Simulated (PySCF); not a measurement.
# F2OSn: the SCF solver's settings

Aim: find out which solver settings change the answer for F2OSn.

The runs use PySCF 2.14.0; method and basis as typed in the scripts.

1 further run of the same task is left out (for a known fault of the program). Runs told in other sessions of the task aren't counted.

**1. The system as given**

F2OSn: 4 atoms, charge 0, spin multiplicity 1.

Bond lengths: Sn1–O2 1.810 Å, Sn1–F3 1.893 Å, Sn1–F4 1.893 Å. Angles: O2–Sn1–F3 131.3°, O2–Sn1–F4 131.3°, F3–Sn1–F4 97.4°.

As a file:

```xyz
4
F2OSn
Sn   -0.05350   -0.09270   -0.00570
O    -0.95740   -1.65840   -0.10230
F     1.80200    0.27630    0.06090
F    -0.66180    1.69870    0.06090
```

**2. Base script**

input.py reads:

```python
from pyscf import gto, scf, tdscf

mol = gto.M(
    atom='Sn -0.0535 -0.0927 -0.0057; O -0.9574 -1.6584 -0.1023; F 1.802 0.2763 0.0609; F -0.6618 1.6987 0.0609',
    basis='lanl2dz',
    ecp={'Sn': 'lanl2dz'},
    charge=0,
    spin=0,
    symmetry=True,
    verbose=4,
)
mf = scf.RHF(mol)
mf.kernel()
td = tdscf.TDA(mf)
td.nstates = 6
td.kernel()
td.analyze(verbose=3)
mf.dip_moment()
print('orbital energies (hartree):', mf.mo_energy[..., max(0, mol.nelec[1]-3):mol.nelec[0]+3].round(4))
```

Started as:

```console
> OMP_NUM_THREADS=1 python input.py
```

The log of this run is left out.

It gives: E(SCF) = -276.994167 Eh, 12 cycles, μ = 0.65 D, excitations 3.46, 3.48, 5.72, 6.31, 7.19 eV.

**3. Initial guess random**

Edit 1 changes initial guess: minao → random.

Changes to input.py since step 2:

```diff
@@ -12,2 +12,3 @@
 mf = scf.RHF(mol)
+mf.init_guess = 'random'
 mf.kernel()
```

Started as:

```console
> OMP_NUM_THREADS=1 python input.py
```

The log of the run:

```text
PySCF version 2.14.0

[INPUT] verbose = 4
[INPUT] num. atoms = 4
[INPUT] num. electrons = 30
[INPUT] charge = 0
[INPUT] spin (= nelec alpha-beta = 2S) = 0
[INPUT] symmetry True subgroup None
[INPUT] Mole.unit = angstrom
[INPUT] Symbol           X                Y                Z      unit          X                Y                Z       unit  Magmom
[INPUT]  1 Sn    -0.053500000000  -0.092700000000  -0.005700000000 AA   -0.101100347664  -0.175177611747  -0.010771438910 Bohr   0.0
[INPUT]  2 O     -0.957400000000  -1.658400000000  -0.102300000000 AA   -1.809223791659  -3.133921804979  -0.193318982543 Bohr   0.0
[INPUT]  3 F      1.802000000000   0.276300000000   0.060900000000 AA    3.405286476466   0.522131328217   0.115084320986 Bohr   0.0
[INPUT]  4 F     -0.661800000000   1.698700000000   0.060900000000 AA   -1.250620749237   3.210077767799   0.115084320986 Bohr   0.0

nuclear repulsion = 67.1315804385979
point group symmetry = C1
symmetry origin: [0. 0. 0.]
symmetry axis x: [1. 0. 0.]
symmetry axis y: [0. 1. 0.]
symmetry axis z: [0. 0. 1.]
num. orbitals of irrep A = 35
number of shells = 19
number of NR pGTOs = 87
number of NR cGTOs = 35
basis = lanl2dz
ecp = {'Sn': 'lanl2dz'}

******** <class 'pyscf.scf.hf.RHF'> ********
method = RHF
initial guess = random
damping factor = 0
level_shift factor = 0
DIIS = <class 'pyscf.scf.diis.CDIIS'>
diis_start_cycle = 1
diis_space = 8
diis_damp = 0
SCF conv_tol = 1e-09
SCF conv_tol_grad = None
SCF max_cycles = 50
direct_scf = True
direct_scf_tol = 1e-13
Set gradient conv threshold to 3.16228e-05
Initial guess from minao.
init E= -269.169240270809
  HOMO = -0.422470518810591  LUMO = -0.00482450939834678  gap/eV = 11.36473
cycle= 1 E= -276.700382806315  delta_E= -7.53  |g|= 1.04  |ddm|= 2.51
  HOMO = -0.259211261678434  LUMO = -0.0149534100810702  gap/eV = 6.64659
cycle= 2 E= -276.664303530328  delta_E= 0.0361  |g|= 1.21  |ddm|=  1.8
  HOMO = -0.506045117197034  LUMO = -0.0547071969939173  gap/eV = 12.28153
cycle= 3 E= -276.983165465705  delta_E= -0.319  |g|= 0.195  |ddm|= 0.966
  HOMO = -0.475516974047206  LUMO = -0.0378994905652966  gap/eV = 11.90818
cycle= 4 E= -276.99180068206  delta_E= -0.00864  |g|= 0.0545  |ddm|= 0.171
  HOMO = -0.487823587566291  LUMO = -0.0238431098104099  gap/eV = 12.62555
cycle= 5 E= -276.993407182534  delta_E= -0.00161  |g|= 0.0202  |ddm|= 0.0729
  HOMO = -0.492111511555021  LUMO = -0.0190069210162458  gap/eV = 12.87383
cycle= 6 E= -276.994006543137  delta_E= -0.000599  |g|= 0.00807  |ddm|= 0.0652
  HOMO = -0.495639965703089  LUMO = -0.01815351796383  gap/eV = 12.99307
cycle= 7 E= -276.994151337075  delta_E= -0.000145  |g|= 0.00278  |ddm|= 0.0429
  HOMO = -0.497393148374363  LUMO = -0.0178448477199249  gap/eV = 13.04917
cycle= 8 E= -276.994165968377  delta_E= -1.46e-05  |g|= 0.000625  |ddm|= 0.0146
  HOMO = -0.497741777954633  LUMO = -0.0178111614665408  gap/eV = 13.05958
cycle= 9 E= -276.994166533026  delta_E= -5.65e-07  |g|= 0.000145  |ddm|= 0.00251
  HOMO = -0.497754850964204  LUMO = -0.0178162036891729  gap/eV = 13.05980
cycle= 10 E= -276.994166551609  delta_E= -1.86e-08  |g|= 3.82e-05  |ddm|= 0.000338
  HOMO = -0.497762081673267  LUMO = -0.0178116430258766  gap/eV = 13.06012
cycle= 11 E= -276.994166553214  delta_E= -1.6e-09  |g|= 8.55e-06  |ddm|= 0.000116
  HOMO = -0.497763116802863  LUMO = -0.0178114436808858  gap/eV = 13.06015
cycle= 12 E= -276.994166553245  delta_E= -3.09e-11  |g|= 4.15e-06  |ddm|= 1.21e-05
  HOMO = -0.497762569519457  LUMO = -0.0178115665679695  gap/eV = 13.06013
Extra cycle  E= -276.994166553249  delta_E= -3.75e-12  |g|= 2.82e-06  |ddm|= 4.89e-06
converged SCF energy = -276.994166553249

******** <class 'pyscf.tdscf.rhf.TDA'> for <class 'pyscf.scf.hf.RHF'> ********
nstates = 6 singlet
deg_eia_thresh = 1.000e-03
wfnsym = None
conv_tol = 1e-05
eigh lindep = 1e-12
eigh level_shift = 0
eigh max_cycle = 100

Excitation energies (eV)
[3.46366499 3.47861808 5.72271258 6.31292742 7.19017164 8.24855609]

** Singlet excitation energies and oscillator strengths **
Excited State   1:    A      3.46366 eV    357.96 nm  f=0.0202
Excited State   2:    A      3.47862 eV    356.42 nm  f=0.0205
Excited State   3:    A      5.72271 eV    216.65 nm  f=0.0678
Excited State   4:    A      6.31293 eV    196.40 nm  f=0.0000
Excited State   5:    A      7.19017 eV    172.44 nm  f=0.1414
Excited State   6:    A      8.24856 eV    150.31 nm  f=0.2941
Dipole moment(X, Y, Z, Debye):  0.32554,  0.56370,  0.03499
orbital energies (hartree): [-0.5126 -0.5041 -0.4978 -0.0178 -0.0084  0.1001]
```

Run time: 1.8 s. Hardware: 1 thread of Arm Neoverse N1, shared host.

Result: E(SCF) = -276.994167 Eh (no change), 12 cycles, μ = 0.65 D, excitations 3.46, 3.48, 5.72, 6.31, 7.19 eV.

Spectrum from the printed roots.

excitation energy (eV) (relative intensity): 3.46 (7), 3.48 (7), 5.72 (23), 7.19 (48), 8.25 (100)

**4. Initial guess 1e**

Edit 2 changes initial guess: minao → 1e.

Changes to input.py since step 2:

```diff
@@ -12,2 +12,3 @@
 mf = scf.RHF(mol)
+mf.init_guess = '1e'
 mf.kernel()
```

Started as:

```console
> OMP_NUM_THREADS=1 python input.py
```

The log of the run:

```text
[... 30 set-up lines left out, the same as in an earlier log ...]
initial guess = 1e
[... 12 set-up lines left out, the same as in an earlier log ...]
Initial guess from hcore.
  HOMO = -11.0920090783029  LUMO = -9.02142399187698  gap/eV = 56.34349
init E= -262.554957115327
  HOMO = 0.330331987050535  LUMO = 0.357894598167704  gap/eV = 0.75002
cycle= 1 E= -262.216737395382  delta_E= 0.338  |g|= 5.84  |ddm|= 14.5
  HOMO = -1.62224053461321  LUMO = -0.545900106297704  gap/eV = 29.28871
cycle= 2 E= -271.052941472751  delta_E= -8.84  |g|= 4.49  |ddm|= 12.7
  HOMO = -0.518412116554067  LUMO = -0.201192920845735  gap/eV = 8.63197
cycle= 3 E= -276.600938607235  delta_E= -5.55  |g|= 1.29  |ddm|= 3.35
  HOMO = -0.448606044787338  LUMO = -0.0512514293888399  gap/eV = 10.81257
cycle= 4 E= -276.980907443818  delta_E= -0.38  |g|= 0.215  |ddm|= 0.943
  HOMO = -0.518437197963303  LUMO = -0.0410137091894373  gap/eV = 12.99135
cycle= 5 E= -276.986873169417  delta_E= -0.00597  |g|= 0.144  |ddm|= 0.215
  HOMO = -0.47928445343842  LUMO = -0.0229482477757878  gap/eV = 12.41754
cycle= 6 E= -276.993014573066  delta_E= -0.00614  |g|= 0.0432  |ddm|= 0.166
  HOMO = -0.491379017585246  LUMO = -0.0208592291918952  gap/eV = 12.80350
cycle= 7 E= -276.993880774499  delta_E= -0.000866  |g|= 0.0113  |ddm|= 0.057
  HOMO = -0.495725026224205  LUMO = -0.018820010017592  gap/eV = 12.97725
cycle= 8 E= -276.994123473494  delta_E= -0.000243  |g|= 0.00621  |ddm|= 0.0498
  HOMO = -0.496723286217982  LUMO = -0.0177229435692548  gap/eV = 13.03426
cycle= 9 E= -276.994163988543  delta_E= -4.05e-05  |g|= 0.00169  |ddm|= 0.0244
  HOMO = -0.497498461470184  LUMO = -0.0178531790794607  gap/eV = 13.05181
cycle= 10 E= -276.99416637219  delta_E= -2.38e-06  |g|= 0.00048  |ddm|= 0.0047
  HOMO = -0.497768819380298  LUMO = -0.0178181171929221  gap/eV = 13.06012
cycle= 11 E= -276.994166545559  delta_E= -1.73e-07  |g|= 0.000117  |ddm|= 0.00119
  HOMO = -0.497760108731575  LUMO = -0.0178136842597144  gap/eV = 13.06001
cycle= 12 E= -276.994166552667  delta_E= -7.11e-09  |g|= 3.56e-05  |ddm|= 0.000199
  HOMO = -0.497761593527928  LUMO = -0.0178121683904616  gap/eV = 13.06009
cycle= 13 E= -276.994166553157  delta_E= -4.9e-10  |g|= 1.25e-05  |ddm|= 4.39e-05
  HOMO = -0.497761057889121  LUMO = -0.0178119220155032  gap/eV = 13.06008
Extra cycle  E= -276.99416655322  delta_E= -6.38e-11  |g|= 7.61e-06  |ddm|= 1.64e-05
converged SCF energy = -276.99416655322

******** <class 'pyscf.tdscf.rhf.TDA'> for <class 'pyscf.scf.hf.RHF'> ********
nstates = 6 singlet
deg_eia_thresh = 1.000e-03
wfnsym = None
conv_tol = 1e-05
eigh lindep = 1e-12
eigh level_shift = 0
eigh max_cycle = 100

Excitation energies (eV)
[3.46367315 3.47858957 5.72268134 6.31292169 7.19016323 8.24856286]

** Singlet excitation energies and oscillator strengths **
Excited State   1:    A      3.46367 eV    357.96 nm  f=0.0202
Excited State   2:    A      3.47859 eV    356.42 nm  f=0.0205
Excited State   3:    A      5.72268 eV    216.65 nm  f=0.0678
Excited State   4:    A      6.31292 eV    196.40 nm  f=0.0000
Excited State   5:    A      7.19016 eV    172.44 nm  f=0.1414
Excited State   6:    A      8.24856 eV    150.31 nm  f=0.2942
Dipole moment(X, Y, Z, Debye):  0.32555,  0.56368,  0.03499
orbital energies (hartree): [-0.5126 -0.5041 -0.4978 -0.0178 -0.0084  0.1001]
```

Wall time 1.8 s (1 thread of Arm Neoverse N1, shared host).

Result: E(SCF) = -276.994167 Eh (no change), 13 cycles, μ = 0.65 D, excitations 3.46, 3.48, 5.72, 6.31, 7.19 eV.

Spectrum from the printed roots.

```json
{"excitation energy (eV)": "3.46", "relative intensity": "7"}
{"excitation energy (eV)": "3.48", "relative intensity": "7"}
{"excitation energy (eV)": "5.72", "relative intensity": "23"}
{"excitation energy (eV)": "7.19", "relative intensity": "48"}
{"excitation energy (eV)": "8.25", "relative intensity": "100"}
```

**5. Comparison**

```
                 run  E(SCF) (hartree)  from base (eV)  cycles  gap (eV)  SCF dipole (D)              after the SCF
                base       -276.994167               0      12     13.06            0.65  lowest root found 3.46 eV
initial guess random       -276.994167          0.0000      12     13.06            0.65  lowest root found 3.46 eV
    initial guess 1e       -276.994167          0.0000      13     13.06            0.65  lowest root found 3.46 eV
```

Wall time on 1 thread of Arm Neoverse N1, shared host, start-up included: base 1.9 s; initial guess random 1.8 s; initial guess 1e 1.8 s.

Distance from each run's final energy (log10 hartree) by cycle:

```
                 run  cycle 1  cycle 2  cycle 3  cycle 5  cycle 8  cycle 12
                base     -0.5     -0.5     -2.0     -3.1     -6.2     < -11
initial guess random     -0.5     -0.5     -2.0     -3.1     -6.2     < -11
    initial guess 1e      1.2      0.8     -0.4     -2.1     -4.4      -9.3
```

No change of the SCF energy comes from initial guess random or initial guess 1e. PySCF falls back to minao for a guess that it doesn't know or can't read, so that run repeats the base. 
